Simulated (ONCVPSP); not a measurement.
**Ir: generating and testing an ONCV potential**

Task: generate the file, and judge it by its errors in other configurations, its logarithmic derivatives, its ghosts and its cutoff.

The numbers are computed with ONCVPSP 4.0.1 (PBEsol, fully relativistic, spin-unpolarised reference atom).

**1. Settings**

The settings as typed:

```
element                 : iridium (Ir, Z = 77)
type                    : optimised norm-conserving Vanderbilt (ONCV)
frozen core             : [Kr] 4d10 4f14
valence charge          : 17
reference configuration : 5s2 5p6 5d7 6s1.75 6p0.25
partial waves           : 5s+6s: rc 1.86 bohr, ncon 5, nbas 9, qcut 8.2 1/bohr, 3 projectors, debl 2.7 Ha; 5p+6p: rc 1.70 bohr, ncon 4, nbas 7, qcut 8.5 1/bohr, 2 projectors; 5d: rc 2.20 bohr, ncon 4, nbas 9, qcut 5.9 1/bohr, 1 projector
local potential         : polynomial inside 1.70 bohr (lpopt 3, dvloc0 6 Ha)
core correction         : polynomial model core, fcfact 0.35
```

The nodes and maxima of the atom's own shells, from an earlier all-electron run, set the scale for the radii.

All-electron outer shells of the reference configuration (PBEsol, scalar-relativistic, ld1.x):

```csv
shell,level (eV),outermost node (bohr),outermost maximum (bohr)
4d,-291.33,0.21,0.42
5s,-98.55,0.50,0.89
4f,-62.75,–,0.39
5p,-55.23,0.54,1.01
5d,-7.66,0.59,1.31
6s,-6.73,1.17,2.38
6p,-1.44,1.39,3.43
```

**2. Generating the potential**

The input, Ir.dat:

```
# ATOM AND REFERENCE CONFIGURATION
# atsym  z   nc   nv     iexc    psfile
  Ir 77.00   10    5  -116133      upf
#
#   n    l    f
    1    0    2.00
    2    0    2.00
    2    1    6.00
    3    0    2.00
    3    1    6.00
    3    2   10.00
    4    0    2.00
    4    1    6.00
    4    2   10.00
    4    3   14.00
    5    0    2.00
    5    1    6.00
    5    2    7.00
    6    0    1.75
    6    1    0.25
#
# PSEUDOPOTENTIAL AND OPTIMIZATION
# lmax
    2
#
#   l,   rc,      ep,       ncon, nbas, qcut
    0    1.86    0.00    5    9    8.20
    1    1.70    0.00    4    7    8.50
    2    2.20    0.00    4    9    5.90
#
# LOCAL POTENTIAL
# lloc, lpopt,  rc(5),   dvloc0
    4    3    1.70    6.00
#
# VANDERBILT-KLEINMAN-BYLANDER PROJECTORs
# l, nproj, debl
    0    3    2.70
    1    2    0.60
    2    1    3.10
#
# MODEL CORE CHARGE
# icmod, fcfact, rcfact
    1    0.35    0.00
#
# LOG DERIVATIVE ANALYSIS
# epsh1, epsh2, depsh
   -5.00    5.00    0.04
#
# OUTPUT GRID
# rlmax, drl
    6.00    0.01
#
# TEST CONFIGURATIONS
# ncnf
    4
# nvcnf
#   n    l    f
    5
    5    0    2.00
    5    1    6.00
    5    2    7.00
    6    0    2.00
    6    1    0.00
#
    5
    5    0    2.00
    5    1    6.00
    5    2    7.00
    6    0    1.00
    6    1    0.00
#
    5
    5    0    2.00
    5    1    6.00
    5    2    7.00
    6    0    0.00
    6    1    0.00
#
    5
    5    0    2.00
    5    1    6.00
    5    2    7.00
    6    0    0.00
    6    1    2.00
#
```

On the command line:

```
oncvpspr.x < Ir.dat > Ir.out
```

Output in Ir.out (without the consistency checks and plot data):

```text
ONCVPSP  (Optimized Norm-Conservinng Vanderbilt PSeudopotential)
relativistic version 4.0.1

#   n    l    f        energy (Ha)
    1    0    2.00    -2.7927457D+03
    2    0    2.00    -4.8819911D+02
    2    1    6.00    -4.0785735D+02    -4.6764485D+02
    3    0    2.00    -1.1418194D+02
    3    1    6.00    -9.1890974D+01    -1.0498063D+02
    3    2   10.00    -7.3706779D+01    -7.6535882D+01
    4    0    2.00    -2.4359504D+01
    4    1    6.00    -1.7380774D+01    -2.0480082D+01
    4    2   10.00    -1.0449526D+01    -1.1024748D+01
    4    3   14.00    -2.2484570D+00    -2.3631242D+00
    5    0    2.00    -3.6125449D+00
    5    1    6.00    -1.8919994D+00    -2.3932669D+00
    5    2    7.00    -2.6367994D-01    -3.0903187D-01
    6    0    1.75    -2.4756370D-01
    6    1    0.25    -4.7411963D-02    -7.0487834D-02

Reference configufation results
  iterations    29
  all-electron total energy (Ha)   -1.78529113D+04

Begin loop to  construct optimized pseudo wave functions
and semi-local pseudopoentials for all angular momenta

   Wellstate for l =  0  n =  8 kap= -1
     eigenvalue =   2.4524
     asymptotic potential =   2.9524
     half-point radius =  3.9219

Calculating optimized projector #   1

 for l=   0

    Fraction of norm inside rc  0.987878
    Optimizing pswf for qcut=   8.19 a_B^-1,  ecut=  33.58 Ha
    Residual kinetic energy error=  4.95D-07 Ha

    Energy error per electron        Cutoff
         Ha          eV             Ha
         0.01000     0.27211       17.35
         0.00100     0.02721       22.57
         0.00010     0.00272       26.59
         0.00001     0.00027       29.67

Calculating optimized projector #   2

 for l=   0

    Fraction of norm inside rc  0.139804
    Optimizing pswf for qcut=   8.19 a_B^-1,  ecut=  33.58 Ha
    Residual kinetic energy error=  6.06D-07 Ha

    Energy error per electron        Cutoff
         Ha          eV             Ha
         0.01000     0.27211       14.25
         0.00100     0.02721       21.17
         0.00010     0.00272       25.94
         0.00001     0.00027       29.60

Calculating optimized projector #   3

 for l=   0

    Fraction of norm inside rc  0.111919
    Optimizing pswf for qcut=   8.19 a_B^-1,  ecut=  33.58 Ha
    Residual kinetic energy error=  4.18D-06 Ha

    Energy error per electron        Cutoff
         Ha          eV             Ha
         0.01000     0.27211       17.71
         0.00100     0.02721       23.97
         0.00010     0.00272       28.55
         0.00001     0.00027       32.53

Calculating optimized projector #   1

 for l=   1

    Fraction of norm inside rc  0.902840
    Optimizing pswf for qcut=   8.50 a_B^-1,  ecut=  36.10 Ha
    Residual kinetic energy error=  3.80D-07 Ha

    Energy error per electron        Cutoff
         Ha          eV             Ha
         0.01000     0.27211        9.85
         0.00100     0.02721       21.46
         0.00010     0.00272       27.13
         0.00001     0.00027       31.10

Calculating optimized projector #   2

 for l=   1

    Fraction of norm inside rc  0.021236
    Optimizing pswf for qcut=   8.50 a_B^-1,  ecut=  36.10 Ha
    Residual kinetic energy error=  1.80D-07 Ha

    Energy error per electron        Cutoff
         Ha          eV             Ha
         0.01000     0.27211        6.55
         0.00100     0.02721        9.96
         0.00010     0.00272       23.05
         0.00001     0.00027       29.10

Calculating optimized projector #   1

 for l=   1

    Fraction of norm inside rc  0.944346
    Optimizing pswf for qcut=   8.50 a_B^-1,  ecut=  36.10 Ha
    Residual kinetic energy error=  2.11D-07 Ha

    Energy error per electron        Cutoff
         Ha          eV             Ha
         0.01000     0.27211       12.18
         0.00100     0.02721       15.06
         0.00010     0.00272       22.45
         0.00001     0.00027       29.15

Calculating optimized projector #   2

 for l=   1

    Fraction of norm inside rc  0.031476
    Optimizing pswf for qcut=   8.50 a_B^-1,  ecut=  36.10 Ha
    Residual kinetic energy error=  3.39D-07 Ha

    Energy error per electron        Cutoff
         Ha          eV             Ha
         0.01000     0.27211        8.54
         0.00100     0.02721       12.07
         0.00010     0.00272       20.82
         0.00001     0.00027       29.16

Calculating optimized projector #   1

 for l=   2

    Fraction of norm inside rc  0.776059
    Optimizing pswf for qcut=   5.91 a_B^-1,  ecut=  17.44 Ha
    Residual kinetic energy error=  3.51D-05 Ha

    Energy error per electron        Cutoff
         Ha          eV             Ha
         0.01000     0.27211       11.38
         0.00100     0.02721       14.13
         0.00010     0.00272       16.55
         0.00001     0.00027       34.56

Calculating optimized projector #   1

 for l=   2

    Fraction of norm inside rc  0.807900
    Optimizing pswf for qcut=   5.91 a_B^-1,  ecut=  17.44 Ha
    Residual kinetic energy error=  4.78D-05 Ha

    Energy error per electron        Cutoff
         Ha          eV             Ha
         0.01000     0.27211       11.73
         0.00100     0.02721       14.42
         0.00010     0.00272       16.87
         0.00001     0.00027       43.15

Construct Vanderbilt / Kleinmman-Bylander projectors

B matrix Hermiticity error, ll=  0  kap= -1
   1   2    5.5161D-04
[... 117 lines left out ...]
   1   0       -3.612495       -3.612491    129.57
   2   0       -0.247556       -0.230476    129.57

   2   1       -1.892005       -1.891999     77.19
   3   1       -0.047410        0.081483     77.19

   3   2       -0.263682       -0.263303     70.94

 Testing for highly-localized positive-energy ghosts
       l    <radius>/rc     E Basis Diag.   E Cutoff

Ghost test for J = L - 1/2

 Testing for bound ghosts
   n   l    E NL Schr. Eq   E Basis Diag.   E Cutoff

       0                      -27.581142    129.57  WARNING - GHOST(-)
   1   0       -3.612495       -3.612491    129.57
   2   0       -0.247556       -0.230476    129.57

   2   1       -2.393268       -2.393261     77.19
   3   1       -0.070482        0.022816     77.19

   3   2       -0.309032       -0.308801     70.94

 Testing for highly-localized positive-energy ghosts
       l    <radius>/rc     E Basis Diag.   E Cutoff

Test configuration 0

   n   l kap    f        eae           eps        diff
   1   0  -1  2.0000-2792.74568977
   2   0  -1  2.0000 -488.19911380
   2   1  -2  4.0000 -407.85734504
   2   1   1  2.0000 -467.64484560
   3   0  -1  2.0000 -114.18194370
   3   1  -2  4.0000  -91.89097376
   3   1   1  2.0000 -104.98063448
   3   2  -3  6.0000  -73.70677934
   3   2   2  4.0000  -76.53588185
   4   0  -1  2.0000  -24.35950395
   4   1  -2  4.0000  -17.38077383
   4   1   1  2.0000  -20.48008193
   4   2  -3  6.0000  -10.44952599
   4   2   2  4.0000  -11.02474808
   4   3  -4  8.0000   -2.24845703
   4   3   3  6.0000   -2.36312418
   5   0  -1  2.0000   -3.61254485   -3.61249472    5.01E-05
   5   1  -2  4.0000   -1.89199938   -1.89200510   -5.71E-06
   5   1   1  2.0000   -2.39326690   -2.39326805   -1.15E-06
   5   2  -3  4.2000   -0.26367994   -0.26368230   -2.37E-06
   5   2   2  2.8000   -0.30903187   -0.30903204   -1.72E-07
   6   0  -1  1.7500   -0.24756370   -0.24755605    7.65E-06
   6   1  -2  0.1667   -0.04741196   -0.04741043    1.53E-06
   6   1   1  0.0833   -0.07048783   -0.07048167    6.16E-06

    Total energies and differences
      AE_ref= -1.78529113E+04  AE_tst= -1.78529113E+04  dif=  0.00E+00
      PS_ref= -1.05966040E+02  PS_tst= -1.05966040E+02  dif= -7.09E-12
      PSP excitation error=  7.09E-12

Test configuration 1

   n   l kap    f        eae           eps        diff
   1   0  -1  2.0000-2792.72715213
   2   0  -1  2.0000 -488.18097297
   2   1  -2  4.0000 -407.83921131
   2   1   1  2.0000 -467.62668851
   3   0  -1  2.0000 -114.16371345
   3   1  -2  4.0000  -91.87274338
   3   1   1  2.0000 -104.96240909
   3   2  -3  6.0000  -73.68857980
   3   2   2  4.0000  -76.51768615
   4   0  -1  2.0000  -24.34122340
   4   1  -2  4.0000  -17.36249988
   4   1   1  2.0000  -20.46180487
   4   2  -3  6.0000  -10.43126791
   4   2   2  4.0000  -11.00648817
   4   3  -4  8.0000   -2.23019321
   4   3   3  6.0000   -2.34486092
   5   0  -1  2.0000   -3.59415365   -3.59376877    3.85E-04
   5   1  -2  4.0000   -1.87348774   -1.87338142    1.06E-04
   5   1   1  2.0000   -2.37480640   -2.37460822    1.98E-04
   5   2  -3  4.2000   -0.24644701   -0.24644217    4.84E-06
   5   2   2  2.8000   -0.29156296   -0.29154488    1.81E-05
   6   0  -1  2.0000   -0.23456694   -0.23455025    1.67E-05
   6   1  -2  0.0000   -0.03788915   -0.03788915    0.00E+00
   6   1   1  0.0000   -0.06016774   -0.06016774    0.00E+00

    Total energies and differences
      AE_ref= -1.78529113E+04  AE_tst= -1.78529590E+04  dif= -4.77E-02
      PS_ref= -1.05966040E+02  PS_tst= -1.06013714E+02  dif= -4.77E-02
      PSP excitation error= -3.19E-06

Test configuration 2

   n   l kap    f        eae           eps        diff
   1   0  -1  2.0000-2793.03448490
   2   0  -1  2.0000 -488.48554607
   2   1  -2  4.0000 -408.14380423
   2   1   1  2.0000 -467.93148202
   3   0  -1  2.0000 -114.46862786
   3   1  -2  4.0000  -92.17766564
   3   1   1  2.0000 -105.26731370
   3   2  -3  6.0000  -73.99330295
   3   2   2  4.0000  -76.82239097
   4   0  -1  2.0000  -24.64636961
   4   1  -2  4.0000  -17.66761217
   4   1   1  2.0000  -20.76693557
   4   2  -3  6.0000  -10.73628188
   4   2   2  4.0000  -11.31151370
   4   3  -4  8.0000   -2.53523098
   4   3   3  6.0000   -2.64989505
   5   0  -1  2.0000   -3.89994513   -3.90151579   -1.57E-03
   5   1  -2  4.0000   -2.18050034   -2.18110690   -6.07E-04
   5   1   1  2.0000   -2.68122532   -2.68223764   -1.01E-03
   5   2  -3  4.2000   -0.54640945   -0.54650392   -9.45E-05
   5   2   2  2.8000   -0.59307346   -0.59322857   -1.55E-04
   6   0  -1  1.0000   -0.50041926   -0.50047062   -5.14E-05
   6   1  -2  0.0000   -0.25335848   -0.25335848    0.00E+00
   6   1   1  0.0000   -0.29145776   -0.29145776    0.00E+00

    Total energies and differences
      AE_ref= -1.78529113E+04  AE_tst= -1.78525938E+04  dif=  3.18E-01
      PS_ref= -1.05966040E+02  PS_tst= -1.05648515E+02  dif=  3.18E-01
      PSP excitation error= -7.99E-06

Test configuration 3

psatom_r: WARNING lschvkbb convergence error n,l,kap,iter=   3   1  -2

ea(ii),et,emin,emax -5.167231E-02 -5.683954E-02 -5.683954E-02 -5.683954E-02
run_config_r: WARNING for fully non-local PS atom,
 WARNING no output for configuration 4

Test configuration 4

   n   l kap    f        eae           eps        diff
   1   0  -1  2.0000-2792.85713053
   2   0  -1  2.0000 -488.30785590
   2   1  -2  4.0000 -407.96601237
   2   1   1  2.0000 -467.75365907
   3   0  -1  2.0000 -114.29133015
   3   1  -2  4.0000  -92.00035684
   3   1   1  2.0000 -105.08998247
   3   2  -3  6.0000  -73.81595835
   3   2   2  4.0000  -76.64503381
   4   0  -1  2.0000  -24.46924261
   4   1  -2  4.0000  -17.49045984
   4   1   1  2.0000  -20.58979349
   4   2  -3  6.0000  -10.55909701
   4   2   2  4.0000  -11.13433339
   4   3  -4  8.0000   -2.35804545
   4   3   3  6.0000   -2.47271136
   5   0  -1  2.0000   -3.72281752   -3.72534561   -2.53E-03
   5   1  -2  4.0000   -2.00263692   -2.00357927   -9.42E-04
   5   1   1  2.0000   -2.50381789   -2.50539553   -1.58E-03
   5   2  -3  4.2000   -0.36457734   -0.36471202   -1.35E-04
   5   2   2  2.8000   -0.41152299   -0.41173109   -2.08E-04
   6   0  -1  0.0000   -0.31967566   -0.31967566    0.00E+00
   6   1  -2  1.3333   -0.09622713   -0.09622400    3.13E-06
   6   1   1  0.6667   -0.12611717   -0.12613451   -1.73E-05

    Total energies and differences
      AE_ref= -1.78529113E+04  AE_tst= -1.78525551E+04  dif=  3.56E-01
      PS_ref= -1.05966040E+02  PS_tst= -1.05609738E+02  dif=  3.56E-01
      PSP excitation error= -1.02E-04
```

It took 5.7 s on 1 thread, shared host.

Densities times 4π (e/bohr³); a dash where the program caps the true core:

```csv
r (bohr),pseudo valence,true core,model core
0.110,4.228,–,124.8
0.330,8.325,–,111.2
0.550,13.31,–,69.37
0.770,15.02,29.08,24.77
0.990,12.46,5.043,5.043
1.210,8.177,1.04,1.04
1.430,4.666,0.2449,0.2449
1.650,2.541,0.06279,0.06279
1.870,1.424,0.01705,0.01705
2.090,0.8561,0.004836,0.004836
2.310,0.5442,0.00142,0.00142
2.530,0.3577,0.0004286,0.0004286
2.750,0.2404,0.0001325,0.0001325
```

**3. Transferability, from the output's test configurations**

1 test gave no usable energy difference (5s2 5p6 5d7 6s0 6p0).

The tests as a table, with energies relative to 5s2 5p6 5d7 6s1.75 6p0.25.

```tsv
valence configuration	charge	ΔE all-electron (eV)	error AE − PS (meV)
5s2 5p6 5d7 6s2 6p0	0	-1.297	-0.1
5s2 5p6 5d7 6s1 6p0	+1	8.640	-0.2
5s2 5p6 5d7 6s0 6p2	0	9.693	-2.8
```

**4. Does it scatter like the atom?**

Taken from the files of the generation run. The phase is arctan(r·R′/R) of the radial function R, unwrapped, with energies in Ha. A pole is an energy at which the radial function vanishes at the test radius. The pseudo phase is shifted by a multiple of π to meet the all-electron one at the reference energy. Levels narrower than the energy grid can be missing from the poles. The last column is the largest difference on the grid between −0.5 and +0.5 Ha.

| channel | radius (bohr) | reference (Ha) | poles AE | poles PS | window around the reference with phases within 0.05 rad (Ha) | largest difference near zero (rad) |
| --- | --- | --- | --- | --- | --- | --- |
| s | 1.89 | -0.25 | -3.49, 3.83 | -3.49, 3.83 | the whole range | 0.000 |
| p3/2 | 1.73 | -0.05 | -1.27 | -1.27 | the whole range | 0.000 |
| p1/2 | 1.73 | -0.07 | -1.97 | -1.97 | the whole range | 0.000 |
| d5/2 | 2.23 | -0.26 | 0.19, 4.87 | 0.20 | below 1.2 | 0.005 |
| d3/2 | 2.23 | -0.31 | 0.10, 4.74 | 0.11 | below 1.1 | 0.007 |

Phases (rad) along the scan:

```csv
E (Ha),d3/2 AE,d3/2 PS,p1/2 AE,p1/2 PS
-4.96,1.402,1.402,1.275,1.275
-4.48,1.391,1.391,1.233,1.233
-4.00,1.378,1.378,1.162,1.162
-3.52,1.361,1.361,1.009,1.010
-3.04,1.339,1.340,0.437,0.438
-2.56,1.309,1.310,-1.113,-1.113
-2.08,1.264,1.266,-1.530,-1.530
-1.60,1.185,1.187,-1.672,-1.672
-1.12,0.992,0.996,-1.763,-1.763
-0.64,-0.036,-0.026,-1.846,-1.846
-0.16,-1.392,-1.391,-1.945,-1.945
0.32,-1.667,-1.660,-2.090,-2.090
0.80,-1.848,-1.824,-2.345,-2.344
1.28,-2.147,-2.056,-2.850,-2.848
1.76,-3.090,-2.665,-3.572,-3.567
2.24,-4.117,-3.819,-4.053,-4.049
2.72,-4.421,-4.298,-4.292,-4.288
3.20,-4.546,-4.472,-4.422,-4.419
3.68,-4.617,-4.560,-4.504,-4.501
4.16,-4.666,-4.616,-4.560,-4.557
4.64,-4.705,-4.655,-4.602,-4.599
```

**5. Plane-wave cutoff and ghosts**

From the same output: the cutoffs (Ha) at which the residual kinetic energy of the hardest occupied pseudo-wave falls to 1 and 0.1 mHa per electron are 23 Ha and 27 Ha.

The program's own ghost test: GHOST(-) flagged for s at -750.5 eV; no localised positive-energy state flagged.

Cutoff (Ha) at which the first wave of each channel reaches a given error (Ha per electron):

```csv
error,s,p,d
1.0e-02,17.3,9.8,11.4
3.2e-03,20.2,16.3,12.9
1.0e-03,22.6,21.5,14.1
3.2e-04,24.8,24.6,15.3
1.0e-04,26.6,27.1,16.5
3.2e-05,28.3,29.3,17.8
1.0e-05,29.7,31.1,34.6
```

**6. Results**

| quantity | value |
| --- | --- |
| cutoffs for 1 and 0.1 mHa per electron, occupied waves | 23 Ha and 27 Ha |
| bound ghosts | s at -750.52 eV |
| GHOST(+) flags | none at low energy |
| largest test error (AE − PS) | -2.8 meV, for 5s2 5p6 5d7 6s0 6p2 (1 test unsolved) |
| largest phase difference near zero energy, channels read | 0.007 rad |
| rms error of d²Exc/dn², without and with the model core | 7.50 and 1.98 mHa |

**Reading.** A bound ghost (s) makes it unfit for use: electrons can fall into a state that the atom doesn't have. By total energies transferability is very good where solved: the largest error is 2.8 meV on 9.7 eV, for 5s2 5p6 5d7 6s0 6p2. Atomic tests can pass in spite of a ghost, since they solve only for the levels asked. Of the tests 1 gave no usable energy difference, which is a warning in itself. The potential is of middling hardness: the looser tolerance needs 23 Ha. Near zero energy the phases of the channels with partial waves agree within 0.007 rad. 
